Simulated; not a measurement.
# Ir2Rh: properties of a relaxed candidate, part 4 of 4

Aim: for this structure of Ir2Rh, compute bands, density of states and charges, tighten the relaxation, compute its phonons and repeat the electronic structure at other levels of theory.

DFT PBE, scalar-relativistic, plane waves, PAW. The steps go on from the part before.

## (7) The same geometry with r2SCAN

input.yaml reads:

```yaml
crystal:
  lattice:
    - [2.7398397551, 0.0, 0.0]
    - [-1.3699198775, 2.3727708302, 0.0]
    - [0.0, 0.0, 13.2879064706]
  atoms:
    - { symbol: Ir, position: [0.3333333333, 0.6666666667, 0.9170893327] }
    - { symbol: Ir, position: [0.3333333333, 0.6666666667, 0.5829106673] }
    - { symbol: Ir, position: [0.6666666667, 0.3333333333, 0.0829106673] }
    - { symbol: Ir, position: [0.6666666667, 0.3333333333, 0.4170893327] }
    - { symbol: Rh, position: [0.3333333333, 0.6666666667, 0.25] }
    - { symbol: Rh, position: [0.6666666667, 0.3333333333, 0.75] }
basis:
  ecutwfc: 500
kpoints:
  mp_grid: { grid: [18, 18, 4] }
  band_path:
    path:
      - [[0.0, 0.0, 0.0], [0.5, 0.0, 0.0], [0.33333333, 0.33333333, 0.0], [0.0, 0.0, 0.0], [0.0, 0.0, 0.5], [0.5, 0.0, 0.5], [0.33333333, 0.33333333, 0.5], [0.0, 0.0, 0.5]]
      - [[0.5, 0.0, 0.5], [0.5, 0.0, 0.0]]
      - [[0.33333333, 0.33333333, 0.5], [0.33333333, 0.33333333, 0.0]]
    npoints: 14
hamiltonian:
  xc: r2scan
scf:
  occupations: { method: gaussian, width: 0.1 }
  n_extra_bands: 15
output:
  forces: true
  stress: true
  eigenvalues: true
  populations: true
  dos: { projected: true, de: 0.02, nscf_kmesh: { grid: [22, 22, 5] } }
  bader: true
  write_density: true
  write_potential: true
  elf: true
  volumetric_format: npy
```

Command:

```console
> dft run input.yaml --threads 1 --pin off --max-ram 2560MiB --backend cpu --events-out ev --progress --plain --runs-dir out
```

Output:

```text
Warning: RAYON_NUM_THREADS=1 ignored (pool sized by the plan → 1); use --threads N
scf.n_extra_bands = 15 over 51 filled bands (N_el = 102.0): the run solves 66 bands
Engine: dft, x86_64-unknown-linux-gnu
Pseudopotentials: kind: paw
Pseudopotential: Ir, paw, valence charge 17, recommended cutoff 500 eV (meta_gga), Ir.paw
Pseudopotential: Rh, paw, valence charge 17, recommended cutoff 500 eV (meta_gga), Rh.paw
Functional definition: r2SCAN
  parameter k0 = 0.174
  parameter k1 = 0.065
  parameter a1 = 4.9479
  exchange = r2scan_x(k0 = k0, k1 = k1, a1 = a1)
  correlation = r2scan_c
Crystal: 6 atoms, lattice volume = 86.385 Å³
Basis set: ecut = 500 eV, 2149 PW (Γ), exchange–correlation on 80×80×400 points (64 copies of the dense FFT grid, shifted against one another)
Bands: 66, of which v1, the nominal top of the filled ones, is band 51 counted from 1 (50 counted from 0)
Symmetry: 24 space group operations
Space group: P63/mmc (ITA 194), of the structure as read, at distance tolerance 4.4e-5 Å
k-points: 111 of 1296
Non-local potential: Ir, projectors of the file, l = 0: 3, l = 1: 2, l = 2: 2, l = 3: 1
Non-local potential: Rh, projectors of the file, l = 0: 3, l = 1: 2, l = 2: 2, l = 3: 1
PAW form: soft (Blöchl's): semilocal exchange-correlation on the pseudo side does not see the compensation charge
PAW frozen core: Ir, regenerated for the run's functional (the file was generated under x = pbe(κ = 0.804, μ = 0.2195149727645171), c = pbe(β = 0.06672455060314922))
PAW frozen core: Rh, regenerated for the run's functional (the file was generated under x = pbe(κ = 0.804, μ = 0.2195149727645171), c = pbe(β = 0.06672455060314922))
PAW one-centre angular grid: Ir, 590 points (default); XC on 160 Gauss nodes
PAW one-centre angular grid: Rh, 590 points (default); XC on 160 Gauss nodes
Initial density: superposition of atomic densities (neutral atoms: chi_scale 0, normalization atom), corrected by the library's trained network
Initial wavefunctions: pseudopotential atomic-orbital guess
Functional: x = r2scan, c = r2scan; τ floored in thin density (d = 2e-4 eV/Å³)
SCF iter   1: F=—  HF=-60624.986192 eV  |F-HF|=—  |Δ(HF+E_count)|=         —  Δρ=1.18e-2  dr2=3.70e-2  dr2_τ=1.20e-1  ethr=1.77e-3  ⟨swp⟩=5.9  Hψ=25332  notcnv=0  defer=192
preconditioner: auto → Kerker (q_TF=auto, 2.805 Å⁻¹)  [metal: Δε(μ)=0.005 eV  Ē_g=9.620 eV  σ=0.100 eV  W_gap=0.03  n_scr=28 (ndim 8)  ℏωp=29.4 eV  f_vac=0.000  D(μ)=6.65/eV (n_scr^D=80)]
SCF iter   2: F=—  HF=-60625.107630 eV  |F-HF|=—  |Δ(HF+E_count)|=   1.21e-1  Δρ=7.14e-3  dr2=4.31e-2  dr2_τ=2.65e-3  ethr=3.63e-5  ⟨swp⟩=2.0  Hψ=11677  notcnv=0  defer=535
SCF iter   3: F=—  HF=-60625.111768 eV  |F-HF|=—  |Δ(HF+E_count)|=   4.14e-3  Δρ=4.78e-3  dr2=8.24e-3  dr2_τ=1.80e-3  ethr=3.63e-5  ⟨swp⟩=1.1  Hψ=6639  notcnv=0  defer=535
SCF iter   4: F=—  HF=-60625.116734 eV  |F-HF|=—  |Δ(HF+E_count)|=   4.97e-3  Δρ=9.70e-4  dr2=4.36e-4  dr2_τ=3.96e-5  ethr=8.08e-6  ⟨swp⟩=2.0  Hψ=9396  notcnv=0  defer=535
SCF iter   5: F=—  HF=-60625.117208 eV  |F-HF|=—  |Δ(HF+E_count)|=   4.74e-4  Δρ=2.69e-4  dr2=1.45e-4  dr2_τ=4.49e-6  ethr=4.27e-7  ⟨swp⟩=2.0  Hψ=10886  notcnv=0  defer=535
SCF iter   6: F=—  HF=-60625.117246 eV  |F-HF|=—  |Δ(HF+E_count)|=   3.88e-5  Δρ=9.87e-5  dr2=3.09e-5  dr2_τ=1.03e-6  ethr=1.42e-7  ⟨swp⟩=2.0  Hψ=9021  notcnv=0  defer=535
SCF iter   7: F=—  HF=-60625.117249 eV  |F-HF|=—  |Δ(HF+E_count)|=   2.32e-6  Δρ=1.90e-5  dr2=6.97e-7  dr2_τ=2.09e-8  ethr=3.03e-8  ⟨swp⟩=2.0  Hψ=8663  notcnv=0  defer=535
SCF iter   8: F=-60625.117249 eV  HF=-60625.117249 eV  |F-HF|=1.18e-8  |Δ(HF+E_count)|=   2.37e-7  Δρ=6.42e-6  dr2=5.11e-8  dr2_τ=2.17e-9  ethr=9.80e-11  ⟨swp⟩=12.1  Hψ=50315  notcnv=0
SCF 1 converged in 8 iterations: F = -60625.117249 eV  dr2 = 5.11e-8
NSCF: frozen V_eff on 129 k-points
NSCF: frozen V_eff on 156 k-points
SCF converged after 8 iterations
Free energy (F): -60625.117249 eV
Harris-Foulkes:  -60625.117249 eV  (|F-HF|=1.18e-8)
Internal energy: -60625.083979 eV  (E = F + TS)
E sigma→0 (E₀):  -60625.100614 eV
Entropy (-TS):   -0.033270 eV (-5.545 meV/atom)
Fermi energy:    23.739675 eV
--- Per-component energies (eV) ---
  E_band       = -677.376012
  E_kinetic    = 3634.562363
  E_local      = -7589.447283  (includes V_loc(G=0)·N_el)
  E_nonlocal   = 1006.683182
  E_hartree    = 2806.247630
  E_xc         = -1453.015821
  E_vxc        = -1959.099211  (∫ρ·V_xc dr)
  E_paw        = -44206.901816  (= ΣΔE_a)
  E_vpaw       = -1507.823965  (= ΣTr[D̂ρ^β])
  E_aug_tail   = 0.001352  (compensation charges beyond the density's cutoff)
  E_vtau       = 125.254915  (kinetic-family band-sum trace: ∫τ·v_τ [+ j·A + Jᵃ·Aᵃ] dr)
  E_ewald      = -14821.206094
  E_core_change = -2.007493  (= ΣΔE_core)
  E_smearing   = -0.033270  (= −TS)
  E_closure    = -0.000000  (closes the sum)
  Σ components = -60625.117249   (vs F -60625.117249, Δ=0.00e0)
--- Forces (eV/Å), atoms counted from 1 ---
  atom   1  Ir    -0.00000000     0.00000000     0.05846688
  atom   2  Ir    -0.00000000     0.00000000    -0.05846688
  atom   3  Ir     0.00000000    -0.00000000    -0.05846688
  atom   4  Ir     0.00000000    -0.00000000     0.05846688
  atom   5  Rh    -0.00000000     0.00000000     0.00000000
  atom   6  Rh     0.00000000    -0.00000000     0.00000000
  max |Σ_I F_I| component: 2.78e-17 eV/Å
--- Stress (GPa, compression-positive) ---
       -6.924888      -0.000000       0.000000
        0.000000      -6.924888       0.000000
        0.000000       0.000000      -7.141853
  P = ⅓ Tr σ = -6.9972 GPa (-69.972 kbar)
--- Band table (eV; the first three rows and the last of 111) ---
  k-point 0: bands = ["-71.1605", "-71.1604", "-71.1224", "-71.1223", "-57.4104", "-57.4104", "-27.6566", "-27.6382", "-27.2378", "-27.2150", "-27.1120", "-27.1120", "-27.1117", "-27.1117", "-27.0495", "-27.0495", "-27.0490", "-27.0490", "-24.5241", "-24.5195", "-24.2041", "-24.2041", "-24.2041", "-24.2041", "13.1263", "13.6792", "14.9201", "15.4968", "16.7798", "17.1704", "19.5297", "19.7881", "19.7881", "19.9517", "20.0025", "20.0025", "20.0318", "20.0318", "20.1336", "20.1598", "20.1598", "20.6846", "20.6846", "20.7250", "20.8355", "20.8947", "20.8947", "21.5128", "21.5128", "22.5542", "22.5542", "22.5710", "22.5710", "23.6090", "23.6359", "23.6359", "23.9194", "23.9194", "24.0032", "24.0032", "31.6248", "35.9434", "36.3966", "37.7438", "38.1854", "38.6078"]
  k-point 1: bands = ["-71.1605", "-71.1604", "-71.1224", "-71.1223", "-57.4104", "-57.4104", "-27.6540", "-27.6410", "-27.2343", "-27.2182", "-27.1120", "-27.1120", "-27.1117", "-27.1117", "-27.0494", "-27.0494", "-27.0491", "-27.0491", "-24.5234", "-24.5201", "-24.2041", "-24.2041", "-24.2041", "-24.2041", "13.1863", "13.5647", "15.0444", "15.4389", "16.8355", "17.1152", "19.5459", "19.8112", "19.8112", "19.9568", "19.9568", "19.9836", "20.0020", "20.0521", "20.0521", "20.1484", "20.1484", "20.2495", "20.7137", "20.7137", "20.8643", "20.8643", "21.6096", "21.6096", "21.6343", "22.1926", "22.1926", "22.9305", "22.9305", "23.3028", "23.5197", "23.5197", "23.9563", "23.9563", "24.0030", "24.0030", "32.0362", "34.5523", "37.5824", "37.8051", "38.2548", "38.5233"]
  k-point 2: bands = ["-71.1604", "-71.1604", "-71.1224", "-71.1224", "-57.4104", "-57.4104", "-27.6476", "-27.6476", "-27.2261", "-27.2261", "-27.1118", "-27.1118", "-27.1118", "-27.1118", "-27.0492", "-27.0492", "-27.0492", "-27.0492", "-24.5218", "-24.5218", "-24.2041", "-24.2041", "-24.2041", "-24.2041", "13.3517", "13.3517", "15.2713", "15.2713", "16.9754", "16.9754", "19.6702", "19.6702", "19.8747", "19.8747", "19.8747", "19.8747", "20.1023", "20.1023", "20.1023", "20.1023", "20.1077", "20.1077", "20.7892", "20.7892", "20.7892", "20.7892", "21.8585", "21.8585", "21.8585", "21.8585", "22.5490", "22.5490", "23.2616", "23.2616", "23.2616", "23.2616", "23.9928", "23.9928", "23.9928", "23.9928", "33.1071", "33.1071", "37.9305", "37.9305", "38.4151", "38.4151"]
  k-point 110: bands = ["-71.0920", "-71.0920", "-71.0920", "-71.0920", "-57.3381", "-57.3381", "-27.5672", "-27.5672", "-27.5610", "-27.5610", "-27.5554", "-27.5554", "-27.4276", "-27.4276", "-27.2770", "-27.2770", "-27.2697", "-27.2697", "-24.5441", "-24.5441", "-24.5414", "-24.5414", "-24.4610", "-24.4610", "17.4704", "17.4704", "17.8208", "17.8208", "18.0030", "18.0030", "18.3410", "18.3410", "18.6740", "18.6740", "19.1164", "19.1164", "19.7214", "19.7214", "19.9432", "19.9432", "20.1474", "20.1474", "21.4242", "21.4242", "21.6504", "21.6504", "23.4174", "23.4174", "23.6678", "23.6678", "23.8998", "23.8998", "24.0799", "24.0799", "28.8651", "28.8651", "29.6542", "29.6542", "30.7535", "30.7535", "31.1977", "31.1977", "32.7320", "32.7320", "33.7904", "33.7904"]
--- Löwdin populations: 6 sites ---
  site symbol       q [e]
     0     Ir     16.7698
     1     Ir     16.7698
     2     Ir     16.7698
     3     Ir     16.7698
     4     Rh     16.9706
     5     Rh     16.9706
  spilling = 0.009603 (of n_electrons = 102.000000)
--- Bader charges: 6 sites ---
  site symbol  charge [e]  shift [e]
     0     Ir     -0.0386     0.0001
     1     Ir     -0.0386     0.0001
     2     Ir     -0.0386     0.0001
     3     Ir     -0.0386     0.0001
     4     Rh      0.0772     0.0002
     5     Rh      0.0772     0.0002
  estimated error of the sums over rays = 4.9e-4 e
```

Run time: 4.7 min. Hardware: 1 thread of AMD EPYC 7R43 (Zen 3), shared host; peak memory 1.1 GiB.

By site:

| atom | Löwdin electrons | Bader charge (e) | Bader volume (Å³) |
| --- | --- | --- | --- |
| Ir1 | 16.77 | -0.04 | 14.8 |
| Ir2 | 16.77 | -0.04 | 14.8 |
| Ir3 | 16.77 | -0.04 | 14.8 |
| Ir4 | 16.77 | -0.04 | 14.8 |
| Rh5 | 16.97 | +0.08 | 13.6 |
| Rh6 | 16.97 | +0.08 | 13.6 |

The Löwdin counts miss 0.98 of the 102 electrons, which the atomic orbitals do not span, so they are no charges.


| point | band 47 | band 48 | band 49 | band 50 | band 51 | band 52 | band 53 | band 54 |
| --- | --- | --- | --- | --- | --- | --- | --- | --- |
| Γ | -2.85 | -2.23 | -2.23 | -1.19 | -1.19 | -1.17 | -1.17 | -0.13 |
| M | 0.37 | 0.43 | 0.66 | 0.85 | 0.95 | 0.96 | 1.06 | 1.16 |
| K | -1.39 | -0.11 | -0.11 | 0.21 | 0.21 | 0.28 | 0.32 | 0.32 |
| Γ | -2.85 | -2.23 | -2.23 | -1.19 | -1.19 | -1.17 | -1.17 | -0.13 |
| A | -1.88 | -1.88 | -1.88 | -1.88 | -1.19 | -1.19 | -0.48 | -0.48 |
| L | 0.24 | 0.24 | 0.50 | 0.50 | 0.96 | 0.96 | 1.16 | 1.16 |
| H | -0.32 | -0.32 | -0.07 | -0.07 | 0.16 | 0.16 | 0.34 | 0.34 |
| A | -1.88 | -1.88 | -1.88 | -1.88 | -1.19 | -1.19 | -0.48 | -0.48 |
| L | 0.24 | 0.24 | 0.50 | 0.50 | 0.96 | 0.96 | 1.16 | 1.16 |
| M | 0.37 | 0.43 | 0.66 | 0.85 | 0.95 | 0.96 | 1.06 | 1.16 |
| H | -0.32 | -0.32 | -0.07 | -0.07 | 0.16 | 0.16 | 0.34 | 0.34 |
| K | -1.39 | -0.11 | -0.11 | 0.21 | 0.21 | 0.28 | 0.32 | 0.32 |

States per cell in windows of 1 eV, from dos.tsv and pdos.tsv (zero at the Fermi level):

```
from  to  total  Ir 6s  Ir 5d  Rh 4d
  -8  -7   3.30   0.98   1.86   0.27
  -7  -6   6.14   0.51   4.37   0.83
  -6  -5   6.67   0.26   3.98   2.01
  -5  -4   7.11   0.19   4.42   2.19
  -4  -3   9.60   0.28   5.70   3.28
  -3  -2   8.41   0.24   4.47   3.26
  -2  -1   5.42   0.13   2.90   2.09
  -1   0   6.02   0.10   3.38   2.36
   0   1   8.98   0.20   5.81   2.78
   1   2   1.94   0.29   1.06   0.28
   2   3   1.55   0.34   0.53   0.16
   3   4   1.38   0.34   0.34   0.09
   4   5   1.41   0.40   0.23   0.07
   5   6   1.32   0.36   0.15   0.05
```

A further 49 or so states lie below the table's range.

Density in a lattice plane of the grid's cell (edges 2.74 and 13.29 Å, at 0.333 of the third edge), which holds Ir and Rh.

Ten even steps from ' ' (0.26 e/Å³) to '@' (13.98 e/Å³):
```
            
  ..        
            
      ..::..
      ++@@++
      ..::..
            
  ..        
            
            
      ::==::
      ==**==
            
            
  ..        
            
            
      ==**==
      ::==::
            
```
Columns run along the first of these edges and rows up along the second, over one cell in 6 and 20 even steps from the bottom left corner. Atoms in the plane (fractional): Ir at (0.67, 0.08), Ir at (0.67, 0.42), Rh at (0.67, 0.75).

ELF in the same plane.

Ten even steps from ' ' (0.21) to '@' (0.77):
```
..--........
::==::......
..  ....  ..
      ==**==
::  ::@@@@@@
      ==**==
..  ....    
::==::......
..--........
..  ....  ..
......######
::::::%%++##
......::--::
        ..  
::==::      
        ..  
........::..
::::::%%++##
......######
..  ....  ..
```
Columns run along the first of these edges and rows up along the second, over one cell in 6 and 20 even steps from the bottom left corner. Atoms in the plane (fractional): Ir at (0.67, 0.08), Ir at (0.67, 0.42), Rh at (0.67, 0.75).

Both are smooth fields of the valence electrons: close to the nuclei they are not physical.

## (8) Comparison of the levels of theory

| level | gap (eV) | pressure (GPa) | CPU time | against the first |
| --- | --- | --- | --- | --- |
| PBE | 0.00 | 0.0 | 2.8 min | × 1 |
| r2SCAN | 0.00 | -7.0 | 4.7 min | × 1.7 |

All at the geometry relaxed with the first.

## (9) Results

What follows sums up all 4 parts.

| quantity | value |
| --- | --- |
| gap | none (metal) |
| states at the Fermi level | 6.95 per eV per cell |
| Bader charges | Ir -0.03, Rh +0.07 e |
| gap (r2SCAN) | none (metal) |
| states at the Fermi level (r2SCAN) | 6.67 per eV per cell |
| Bader charges (r2SCAN) | Ir -0.04, Rh +0.08 e |

In words: There is no gap at this level. Of the projected weight within 0.25 eV of the Fermi level, the largest part is Ir 5d (58 %) and Rh 4d (39 %). Charge transfer between the atoms is small (Bader charges up to 0.1 e). All levels find a metal. At this fixed cell r2SCAN gives -7.0 GPa, so it would relax to a smaller volume. These runs have no spin-orbit coupling; with Ir it would split and shift bands.
